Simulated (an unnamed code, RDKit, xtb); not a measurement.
# [C7H13]+: which of the isomers drawn lies lowest?

Which of a sample of isomers of [C7H13]+ (charge +1) is the most stable in the gas at 298.15 K, and what are its properties? The sample is small against all isomers, and the most stable one of this formula need not be in it.

The funnel: GFN2-xTB relaxations, single points with a density functional, relaxations at PBE-D3(BJ)/def2-SVP, harmonic vibrations (at GFN2-xTB), and a last energy at a higher level. All values are calculated.

### Step 1. Candidates

Isomers were taken from a list of plausible structures; this is a sample, not all of them. That gives 14 candidates.

```
label              SMILES     spin
 c004      C=C([CH+]C)CCC  singlet
 c084       C=C[C+](C)CCC  singlet
 c176   C[C+]1CCC[C@@H]1C  singlet
 c336       C=CCC[C+](C)C  singlet
 c383       C=CC[C+](C)CC  singlet
 c436        CC[C+]1CCCC1  singlet
 c516     C=C(C)[C+](C)CC  singlet
 c607     C=C[C+](C)C(C)C  singlet
 c635        C=C[CH+]CCCC  singlet
 c765      C=C([CH+]CC)CC  singlet
 c809  C[C+]1CC[C@H](C)C1  singlet
 c813     C=C(C)C[C+](C)C  singlet
 c896     C=C(CC)[C+](C)C  singlet
 c951      CC[C+](C)C1CC1  singlet
```

Candidates are built by distance geometry, with a force field where one applies, in up to four conformers (letters a to d).

### Step 2. First filter: tight binding

All 43 starts are relaxed the same way. One of them, c084a (taken from a list of plausible isomers, embedded by distance geometry and MMFF94), in full:

The input, start.xyz:

```xyz
20
c084a
C     -0.163959    -2.420836     2.093919
C      0.578470    -1.657754     1.276228
C      0.130684    -0.504195     0.463905
C      1.173532     0.239483    -0.333285
C     -1.252373    -0.058410     0.389395
C     -1.593814     0.944620     1.471951
C     -3.040231     1.399900     1.402969
H      0.244791    -3.194131     2.662575
H     -1.223326    -2.142799     2.233910
H      1.652506    -1.920840     1.149432
H      2.173213    -0.089699    -0.146137
H      0.991472     0.109680    -1.415557
H      1.088724     1.337352    -0.111535
H     -1.969967    -0.895808     0.413009
H     -1.480081     0.434549    -0.585029
H     -0.958888     1.830843     1.454305
H     -1.425988     0.508486     2.491742
H     -3.280276     1.876738     0.435249
H     -3.745169     0.564196     1.481642
H     -3.296984     2.161150     2.201558
```

On the command line:

```console
$ xtb start.xyz --gfn 2 --opt --chrg 1
```

What it wrote (excerpt; [...] marks lines left out):

```text
* xtb version 6.7.1
[...]
          :  # basis functions                  41          :
[...]
          :  # electrons                        40          :
[...]
          :  Hamiltonian                  GFN2-xTB          :
[...]
          :  net charge                          1          :
          :  unpaired electrons                  0          :
[...]
   *** convergence criteria satisfied after 11 iterations ***
[...]
   *** GEOMETRY OPTIMIZATION CONVERGED AFTER 28 ITERATIONS ***
[...]
   *** convergence criteria satisfied after 3 iterations ***
[...]
         ::                     SUMMARY                     ::
         :::::::::::::::::::::::::::::::::::::::::::::::::::::
         :: total energy             -21.126693348575 Eh    ::
         :: gradient norm              0.000244053768 Eh/a0 ::
         :: HOMO-LUMO gap              1.688596484019 eV    ::
         ::.................................................::
         :: SCC energy               -21.490248714589 Eh    ::
         :: -> isotropic ES            0.086016081672 Eh    ::
         :: -> anisotropic ES         -0.015098589783 Eh    ::
         :: -> anisotropic XC          0.020301966438 Eh    ::
         :: -> dispersion             -0.011037961891 Eh    ::
         :: repulsion energy           0.363555366014 Eh    ::
         :: add. restraining           0.000000000000 Eh    ::
         :: total charge               1.000000000000 e     ::
         :::::::::::::::::::::::::::::::::::::::::::::::::::::
[...]
        20        2.0000           -0.5837961             -15.8859 (HOMO)
        21                         -0.5217413             -14.1973 (LUMO)
[...]
     #   Z          covCN         q      C6AA      α(0)
     1   6          2.839    -0.019    28.473     8.745
     2   6          2.894    -0.019    28.490     8.751
     3   6          2.955     0.120    25.354     8.259
     4   6          3.761    -0.140    23.240     6.872
     5   6          3.806    -0.076    21.941     6.668
     6   6          3.805    -0.037    21.231     6.560
     7   6          3.753    -0.118    22.827     6.813
     8   1          0.926     0.124     1.581     1.966
     9   1          0.926     0.113     1.674     2.023
    10   1          0.925     0.102     1.764     2.077
    11   1          0.924     0.122     1.595     1.975
    12   1          0.923     0.160     1.326     1.801
    13   1          0.925     0.112     1.680     2.027
    14   1          0.925     0.100     1.789     2.092
[...]
molecular dipole:
                 x           y           z       tot (Debye)
 q only:       -0.528      -0.861       1.494
   full:       -0.452      -0.933       1.482       4.597
molecular quadrupole (traceless):
[...]
          | TOTAL ENERGY              -21.126693348575 Eh   |
          | GRADIENT NORM               0.000244053768 Eh/α |
          | HOMO-LUMO GAP               1.688596484019 eV   |
           -------------------------------------------------
[...]
```

### Step 3. The minima found

43 of the 43 relaxations converged; 3 ended on a minimum already found. 40 distinct structures remain, the lowest 22 here:

```
label  start        SMILES after     spin  energy (kcal/mol)
c809b  drawn  C[C+]1CC[C@H](C)C1  singlet                0.0
c176a  drawn   C[C+]1CCC[C@@H]1C  singlet                0.0
c809a  drawn  C[C+]1CC[C@H](C)C1  singlet                0.2
c436b  drawn        CC[C+]1CCCC1  singlet                1.2
c176b  drawn   C[C+]1CCC[C@@H]1C  singlet                1.6
c436a  drawn        CC[C+]1CCCC1  singlet                2.9
c951a  drawn      CC[C+](C)C1CC1  singlet               18.0
c951b  drawn      CC[C+](C)C1CC1  singlet               18.5
c813a  drawn     C=C(C)C[C+](C)C  singlet               24.7
c813b  drawn     C=C(C)C[C+](C)C  singlet               24.7
c516a  drawn     C=C(C)[C+](C)CC  singlet               25.0
c516c  drawn     C=C(C)[C+](C)CC  singlet               25.0
c896b  drawn     C=C(CC)[C+](C)C  singlet               25.6
c896a  drawn     C=C(CC)[C+](C)C  singlet               25.7
c516b  drawn     C=C(C)[C+](C)CC  singlet               26.6
c336b  drawn       C=CCC[C+](C)C  singlet               28.0
c813c  drawn     C=C(C)C[C+](C)C  singlet               28.2
c084a  drawn       C=C[C+](C)CCC  singlet               28.5
c607b  drawn     C=C[C+](C)C(C)C  singlet               28.5
c084c  drawn       C=C[C+](C)CCC  singlet               28.7
c084d  drawn       C=C[C+](C)CCC  singlet               28.8
c607c  drawn     C=C[C+](C)C(C)C  singlet               28.9
```

### Step 4. Second filter: single points

A choice of the minima (the low ones first, few conformers of a pattern, up to a cap) and the lowest that fell apart get a single point at r2SCAN-D4/def2-SVP on the tight-binding geometry, and one at HF/STO-3G for comparison. The lowest singlets are also tried as triplets at the same geometry (label ending in t). Within 30 kcal/mol but not screened, among others: c516b, c813c, c607b, c084c, c084d, c607c, c084b, c383a. The first, c809b:

The input, input.yaml:

```yaml
crystal:
  periodic: [false, false, false]
  atoms:
    - {symbol: C, position_ang: [0.171343, -0.017300, -0.755165]}
    - {symbol: C, position_ang: [0.015889, 0.024554, 0.683130]}
    - {symbol: C, position_ang: [-0.179177, 1.235539, 1.461453]}
    - {symbol: C, position_ang: [-0.347420, 0.791722, 2.918499]}
    - {symbol: C, position_ang: [0.314636, -0.594921, 2.975362]}
    - {symbol: C, position_ang: [1.806900, -0.520124, 3.274126]}
    - {symbol: C, position_ang: [0.078702, -1.135717, 1.550700]}
    - {symbol: H, position_ang: [-0.236782, 0.857888, -1.256956]}
    - {symbol: H, position_ang: [-0.221716, -0.938828, -1.185658]}
    - {symbol: H, position_ang: [1.246924, -0.041020, -0.976488]}
    - {symbol: H, position_ang: [0.710010, 1.868375, 1.333076]}
    - {symbol: H, position_ang: [-0.994764, 1.857554, 1.079177]}
    - {symbol: H, position_ang: [-1.407762, 0.716148, 3.160306]}
    - {symbol: H, position_ang: [0.106667, 1.487013, 3.619528]}
    - {symbol: H, position_ang: [-0.160613, -1.228739, 3.723785]}
    - {symbol: H, position_ang: [2.327698, 0.110468, 2.557331]}
    - {symbol: H, position_ang: [2.252421, -1.511397, 3.248255]}
    - {symbol: H, position_ang: [1.966536, -0.114304, 4.269001]}
    - {symbol: H, position_ang: [-0.916789, -1.603830, 1.505018]}
    - {symbol: H, position_ang: [0.775594, -1.910720, 1.222342]}
basis:
  gaussian:
    orbitals: def2-SVP
total_charge: 1
hamiltonian:
  xc: r2scan
  dispersion: d4
scf:
  lower_state_search: off
```

On the command line:

```console
$ dft run input.yaml --threads 4 --pin off --max-ram 7830MiB --events-out events.jsonl --progress --plain --runs-dir runs
```

What it wrote (excerpt; [...] marks lines left out):

```text
Warning: RAYON_NUM_THREADS=4 ignored (pool sized by the plan → 4); use --threads N
Functional definition: r2SCAN
  name "r2SCAN"
[...]
1860 factors; their error is unknown
[...]
mean field -7453.53555560 eV, -273.9123794803 hartree, gradient 4.0e-6 eV, S^2 0.000000; 0 other end points of the search recorded, 0 dependent functions left out
reference -7453.53556706 eV, -273.9123799015 hartree; 27, 27 occupied and 136, 136 virtual orbitals, 1860 factors
Total energy: -7453.64852871 eV, -273.9165311657 hartree
Checks for a lower state left out: stability, starts, cluster_reference, orbital_swaps, neighbouring_geometries, increment
```

Run time: 2.8 s. Hardware: 4 threads of Arm Neoverse V2, shared host; peak memory 0.22 GiB.

Relative energies in kcal/mol, each column from its lowest structure that stays in one piece:

```
 label              SMILES     spin  GFN2-xTB  HF/STO-3G  r2SCAN-D4/def2-SVP
 c176a   C[C+]1CCC[C@@H]1C  singlet       0.0        0.1                 0.0
 c809a  C[C+]1CC[C@H](C)C1  singlet       0.2        0.9                 1.4
 c176b   C[C+]1CCC[C@@H]1C  singlet       1.6        0.6                 1.7
 c809b  C[C+]1CC[C@H](C)C1  singlet       0.0        1.8                 2.1
 c436b        CC[C+]1CCCC1  singlet       1.2        1.2                 2.3
 c436a        CC[C+]1CCCC1  singlet       2.9        0.0                 3.0
 c951a      CC[C+](C)C1CC1  singlet      18.0       32.4                13.3
 c951b      CC[C+](C)C1CC1  singlet      18.5       32.9                13.7
 c516c     C=C(C)[C+](C)CC  singlet      25.0       35.4                14.4
 c516a     C=C(C)[C+](C)CC  singlet      25.0       35.5                14.4
 c896b     C=C(CC)[C+](C)C  singlet      25.6       38.5                15.1
 c896a     C=C(CC)[C+](C)C  singlet      25.7       38.9                16.4
 c084a       C=C[C+](C)CCC  singlet      28.5       36.8                17.1
 c813a     C=C(C)C[C+](C)C  singlet      24.7       48.3                17.9
 c813b     C=C(C)C[C+](C)C  singlet      24.7       48.6                18.2
 c336b       C=CCC[C+](C)C  singlet      28.0       54.1                22.5
c176at   C[C+]1CCC[C@@H]1C  triplet         –          –                91.8
c809at  C[C+]1CC[C@H](C)C1  triplet         –          –                92.2
```

### Step 5. Relaxing the best candidates

6 candidates are relaxed at PBE-D3(BJ)/def2-SVP (chosen among the lowest in one piece, one conformer a pattern). The first, c176a:

The input, input.yaml:

```yaml
crystal:
  periodic: [false, false, false]
  atoms:
    - symbol: C
      position_ang: [0.979750, -0.894985, 0.118365]
    - symbol: C
      position_ang: [-0.180175, -0.191061, 0.617124]
    - symbol: C
      position_ang: [-0.285722, 0.389554, 1.946089]
    - symbol: C
      position_ang: [-1.638850, 1.109248, 1.992697]
    - symbol: C
      position_ang: [-2.467969, 0.354053, 0.952856]
    - symbol: C
      position_ang: [-1.425610, -0.011442, -0.121076]
    - symbol: C
      position_ang: [-1.823082, -1.072630, -1.138842]
    - symbol: H
      position_ang: [0.731348, -1.962653, 0.056893]
    - symbol: H
      position_ang: [1.859677, -0.775650, 0.745733]
    - symbol: H
      position_ang: [1.203732, -0.619201, -0.914545]
    - symbol: H
      position_ang: [0.578981, 0.992384, 2.236145]
    - symbol: H
      position_ang: [-0.280209, -0.455536, 2.651502]
    - symbol: H
      position_ang: [-2.088395, 1.093481, 2.981445]
    - symbol: H
      position_ang: [-1.512292, 2.151035, 1.694684]
    - symbol: H
      position_ang: [-3.286019, 0.946146, 0.553121]
    - symbol: H
      position_ang: [-2.884366, -0.561046, 1.375787]
    - symbol: H
      position_ang: [-1.222650, 0.922945, -0.682050]
    - symbol: H
      position_ang: [-1.071372, -1.193389, -1.913997]
    - symbol: H
      position_ang: [-2.756853, -0.788868, -1.615393]
    - symbol: H
      position_ang: [-1.973059, -2.028858, -0.643378]
basis:
  gaussian: {orbitals: def2-SVP}
total_charge: 1
hamiltonian: {xc: {name: PBE}, dispersion: d3bj}
scf: {lower_state_search: off}
relax: {f_tol: 0.006}
```

On the command line:

```console
$ dft run input.yaml --threads 4 --pin off --max-ram 7830MiB --events-out events.jsonl --progress --plain --runs-dir runs
```

What it wrote (excerpt; [...] marks lines left out):

```text
Warning: RAYON_NUM_THREADS=4 ignored (pool sized by the plan → 4); use --threads N
[...]
Functional definition: PBE
  name "PBE"
[...]
1860 factors; their error is unknown
[...]
mean field -7447.85193226 eV, -273.7035101751 hartree, gradient 2.7e-6 eV, S^2 0.000000; 0 other end points of the search recorded, 0 dependent functions left out
[...]
reference -7447.85197776 eV, -273.7035118471 hartree; 27, 27 occupied and 136, 136 virtual orbitals, 1860 factors
relax step   1: F+E_penalty+E_count = -7448.34807580 eV  Δ(F+E_penalty+E_count) = +0.000e0 eV  max|allowed force component| = 8.043e-1 eV/Å  Δτ_max = 0.0000 Å  (21 SCF iters, accepted)
[...]
relax step   4: F+E_penalty+E_count = -7448.49433759 eV  Δ(F+E_penalty+E_count) = +3.685e-3 eV  max|allowed force component| = 3.121e-1 eV/Å  Δτ_max = 0.1002 Å  (20 SCF iters, rejected (line search))
[...]
Atom 11 at    -0.337950    -0.509608     2.610119 Å, force    -0.000278    -0.000449     0.000100 eV/Å
Atom 12 at    -2.084644     1.180848     3.007628 Å, force     0.000139    -0.000074    -0.000277 eV/Å
Atom 13 at    -1.507254     2.186077     1.649859 Å, force    -0.000031     0.000023    -0.000291 eV/Å
Atom 14 at    -3.331058     0.909231     0.552065 Å, force     0.000165    -0.000329    -0.000029 eV/Å
Atom 15 at    -2.905883    -0.580445     1.444028 Å, force    -0.000464     0.000012     0.000163 eV/Å
Atom 16 at    -1.149053     0.907136    -0.591061 Å, force    -0.000613     0.000274    -0.000269 eV/Å
Atom 17 at    -1.038796    -1.212658    -1.929657 Å, force     0.000346     0.000773     0.000201 eV/Å
Atom 18 at    -2.741896    -0.721366    -1.704738 Å, force    -0.000098    -0.000556     0.000290 eV/Å
Atom 19 at    -2.067047    -2.054289    -0.719148 Å, force    -0.000140    -0.000292    -0.000456 eV/Å
Dipole moment:     0.430488    -0.123086    -0.006589 e Å
Checks for a lower state left out: stability, starts, cluster_reference, orbital_swaps, neighbouring_geometries, increment
```

Wall time 20 s (4 threads of Arm Neoverse V2, shared host); peak memory 0.22 GiB.

Energy change by step (eV): 0.0000, -0.1283, -0.1499, -0.1463, -0.1571, -0.1536, -0.1585, -0.1587, -0.1587, -0.1588, -0.1588, -0.1588.

After the run. Some bond lengths: C1–C2 1.461 Å, C2–C3 1.468 Å, C3–C4 1.540 Å, C4–C5 1.536 Å, C2–C6 1.466 Å, C5–C6 1.549 Å, C6–C7 1.523 Å, C1–H8 1.120 Å, C1–H9 1.105 Å, C1–H10 1.111 Å, C3–H11 1.110 Å, C3–H12 1.129 Å, C4–H13 1.105 Å, C4–H14 1.111 Å, C5–H15 1.105 Å, C5–H16 1.112 Å. Some angles: C1–C2–C3 125.2°, C1–C2–C6 124.9°, C3–C2–C6 109.9°, C2–C3–C4 106.6°, C3–C4–C5 102.7°, C4–C5–C6 103.2°, C2–C6–C5 105.4°, C2–C6–C7 120.8°, C5–C6–C7 120.1°, C2–C1–H8 106.1°.

### Step 6. After refinement

```
label     spin  r2SCAN-D4/def2-SVP (kcal/mol)  PBE-D3(BJ)/def2-SVP, relaxed (kcal/mol)  time
c176a  singlet                            0.0                                      0.0  20 s
c809a  singlet                            1.4                                      1.5  24 s
c436b  singlet                            2.3                                      1.9  20 s
c951a  singlet                           13.3                                     14.0  18 s
c516c  singlet                           14.4                                     14.6  24 s
c896b  singlet                           15.1                                     14.6  34 s
```

c176a: Some bond lengths: C1–C2 1.461 Å, C2–C3 1.468 Å, C3–C4 1.540 Å, C4–C5 1.536 Å, C2–C6 1.466 Å, C5–C6 1.549 Å, C6–C7 1.523 Å, C1–H8 1.120 Å, C1–H9 1.105 Å, C1–H10 1.111 Å, C3–H11 1.110 Å, C3–H12 1.129 Å, C4–H13 1.105 Å, C4–H14 1.111 Å, C5–H15 1.105 Å, C5–H16 1.112 Å. Some angles: C1–C2–C3 125.2°, C1–C2–C6 124.9°, C3–C2–C6 109.9°, C2–C3–C4 106.6°, C3–C4–C5 102.7°, C4–C5–C6 103.2°, C2–C6–C5 105.4°, C2–C6–C7 120.8°, C5–C6–C7 120.1°, C2–C1–H8 106.1°.

c809a: Some bond lengths: C1–C2 1.461 Å, C2–C3 1.466 Å, C3–C4 1.537 Å, C4–C5 1.544 Å, C5–C6 1.524 Å, C2–C7 1.464 Å, C5–C7 1.551 Å, C1–H8 1.107 Å, C1–H9 1.122 Å, C1–H10 1.108 Å, C3–H11 1.111 Å, C3–H12 1.131 Å, C4–H13 1.112 Å, C4–H14 1.105 Å, C5–H15 1.114 Å, C6–H16 1.107 Å. Some angles: C1–C2–C3 124.9°, C1–C2–C7 125.9°, C3–C2–C7 109.2°, C2–C3–C4 106.3°, C3–C4–C5 103.2°, C4–C5–C6 115.7°, C4–C5–C7 101.6°, C6–C5–C7 114.7°, C2–C7–C5 106.9°, C2–C1–H8 113.8°.

c436b: Some bond lengths: C1–C2 1.524 Å, C2–C3 1.462 Å, C3–C4 1.470 Å, C4–C5 1.542 Å, C5–C6 1.540 Å, C3–C7 1.467 Å, C6–C7 1.540 Å, C1–H8 1.108 Å, C1–H9 1.108 Å, C1–H10 1.106 Å, C2–H11 1.117 Å, C2–H12 1.126 Å, C4–H13 1.110 Å, C4–H14 1.129 Å, C5–H15 1.105 Å, C5–H16 1.110 Å. Some angles: C1–C2–C3 119.0°, C2–C3–C4 125.0°, C2–C3–C7 125.6°, C4–C3–C7 109.3°, C3–C4–C5 106.0°, C4–C5–C6 102.6°, C5–C6–C7 103.0°, C3–C7–C6 106.7°, C1–C2–H11 113.7°, C1–C2–H12 111.3°.

c951a: Some bond lengths: C1–C2 1.559 Å, C2–C3 1.484 Å, C3–C4 1.478 Å, C3–C5 1.415 Å, C5–C6 1.585 Å, C5–C7 1.584 Å, C6–C7 1.451 Å, C1–H8 1.107 Å, C1–H9 1.107 Å, C1–H10 1.107 Å, C2–H11 1.108 Å, C2–H12 1.109 Å, C4–H13 1.104 Å, C4–H14 1.116 Å, C4–H15 1.111 Å, C5–H16 1.100 Å. Some angles: C1–C2–C3 109.1°, C2–C3–C4 117.9°, C2–C3–C5 118.7°, C4–C3–C5 123.4°, C3–C5–C6 120.3°, C3–C5–C7 119.8°, C6–C5–C7 54.5°, C5–C6–C7 62.7°, C5–C7–C6 62.8°, C1–C2–H11 109.1°.

### Step 7. Harmonic analysis of the finalists

The lowest few in one piece go on as finalists (c951a, c516c, c896b drop out). In this search the thermal terms come from GFN2-xTB at its own nearest minimum. The first, c176a:

The input, start.xyz:

```xyz
20
c176a
C      1.011320    -0.869605     0.106027
C     -0.178242    -0.199811     0.627841
C     -0.291230     0.410821     1.958501
C     -1.647725     1.139472     1.993556
C     -2.487263     0.341266     0.984999
C     -1.451567    -0.074309    -0.088670
C     -1.836104    -1.070017    -1.174888
H      0.809252    -1.968395     0.184585
H      1.940626    -0.643205     0.658692
H      1.131028    -0.706601    -0.986065
H      0.620351     0.938988     2.309487
H     -0.337950    -0.509608     2.610119
H     -2.084644     1.180848     3.007628
H     -1.507254     2.186077     1.649859
H     -3.331058     0.909231     0.552065
H     -2.905883    -0.580445     1.444028
H     -1.149053     0.907136    -0.591061
H     -1.038796    -1.212658    -1.929657
H     -2.741896    -0.721366    -1.704738
H     -2.067047    -2.054289    -0.719148
```

On the command line:

```console
$ xtb start.xyz --gfn 2 --ohess tight --chrg 1
```

What it wrote (excerpt; [...] marks lines left out):

```text
* xtb version 6.7.1
[...]
          :  # basis functions                  41          :
[...]
          :  # electrons                        40          :
[...]
          :  Hamiltonian                  GFN2-xTB          :
[...]
          :  net charge                          1          :
          :  unpaired electrons                  0          :
[...]
   *** convergence criteria satisfied after 10 iterations ***
[...]
   *** GEOMETRY OPTIMIZATION CONVERGED AFTER 14 ITERATIONS ***
[...]
   *** convergence criteria satisfied after 3 iterations ***
[...]
         ::                     SUMMARY                     ::
         :::::::::::::::::::::::::::::::::::::::::::::::::::::
         :: total energy             -21.172005591623 Eh    ::
         :: gradient norm              0.000133244401 Eh/a0 ::
         :: HOMO-LUMO gap              2.275540812951 eV    ::
         ::.................................................::
         :: SCC energy               -21.508807268358 Eh    ::
         :: -> isotropic ES            0.089057835547 Eh    ::
         :: -> anisotropic ES         -0.013196267031 Eh    ::
         :: -> anisotropic XC          0.016310485614 Eh    ::
         :: -> dispersion             -0.011379425547 Eh    ::
         :: repulsion energy           0.336801676735 Eh    ::
         :: add. restraining           0.000000000000 Eh    ::
         :: total charge               1.000000000000 e     ::
         :::::::::::::::::::::::::::::::::::::::::::::::::::::
[...]
        20        2.0000           -0.5881262             -16.0037 (HOMO)
        21                         -0.5045013             -13.7282 (LUMO)
[...]
molecular dipole:
                 x           y           z       tot (Debye)
 q only:       -0.918      -0.389       1.104
   full:       -0.779      -0.394       1.085       3.540
molecular quadrupole (traceless):
[...]
          | TOTAL ENERGY              -21.172005591625 Eh   |
          | TOTAL ENTHALPY            -20.984654798372 Eh   |
          | TOTAL FREE ENERGY         -21.025471886883 Eh   |
          | GRADIENT NORM               0.000133243555 Eh/α |
[...]
```

### Step 8. Zero-point energy and free-energy terms

As xtb prints them, at 298.15 K, with its own treatment of low modes:

```
label              SMILES     spin  lowest mode (cm⁻¹)  zero-point (kcal/mol)  G − E (kcal/mol)
c176a   C[C+]1CCC[C@@H]1C  singlet                 109                  111.9              92.0
c809a  C[C+]1CC[C@H](C)C1  singlet                  68                  111.6              91.4
c436b        CC[C+]1CCCC1  singlet                  70                  112.1              92.1
```

(Part 1 of 2 ends here.)
